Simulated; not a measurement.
Working through vertical energies of changing the electron count of C₂H₇NOSi, SMILES CN1[SiH2]C1O

Computed with an electronic-structure code through its Python package.

The cells in order, each with its output:

```python
import dft as az


def energy_of(molecule, charge=0, unpaired=0):
    calc = molecule.calculation().basis(gaussian='def2-SVPD').functional('PBE0', dispersion='d3bj')
    if charge:
        calc = calc.charge(charge)
    if unpaired:
        calc = calc.spin('collinear', total=unpaired)
    return calc.run(threads=1).report['free_energy_ev']

system = (
    az.Crystal.molecule()
    .atom('C', [-1.2855, -0.0325, 0.7])
    .atom('N', [-0.1369, 0.4295, -0.0186])
    .atom('Si', [1.4256, 0.2381, 0.4983])
    .atom('C', [0.5066, -0.5856, -0.8423])
    .atom('O', [0.6165, -0.1952, -2.2139])
    .atom('H', [-1.5864, 0.7557, 1.4667])
    .atom('H', [-1.2185, -0.9697, 1.1693])
    .atom('H', [-2.1428, -0.0089, -0.0121])
    .atom('H', [1.3649, -0.2458, 1.9481])
    .atom('H', [2.1313, 1.5303, 0.2545])
    .atom('H', [0.2281, -1.6406, -0.6066])
    .atom('H', [0.174, 0.6695, -2.3093])
)
```

```python
parent = energy_of(system, 0, 0)
cation = energy_of(system, 1, 1)
print(f'E(N)   = {parent:.5f} eV')
print(f'E(N-1) = {cation:.5f} eV  (1 unpaired)')
print(f'vertical ionisation energy {cation - parent:.3f} eV')
```

    E(N)   = -13584.80627 eV
    E(N-1) = -13576.20082 eV  (1 unpaired)
    vertical ionisation energy 8.605 eV

At this unrelaxed geometry removing an electron costs 8.61 eV.

Total energies depend on the basis set; only differences at equal settings carry meaning. The geometry is a force-field or estimated start, not a minimum of this method, and the basis set is short of its limit. All parts are taken at fixed geometry, without zero-point energy. At an unrelaxed start these energies can be a whole eV from those at the minimum, and a small affinity can change sign. Timing: 20 s on 1 thread of Arm Neoverse V2, with other jobs on the host, peak memory 0.53 GiB.
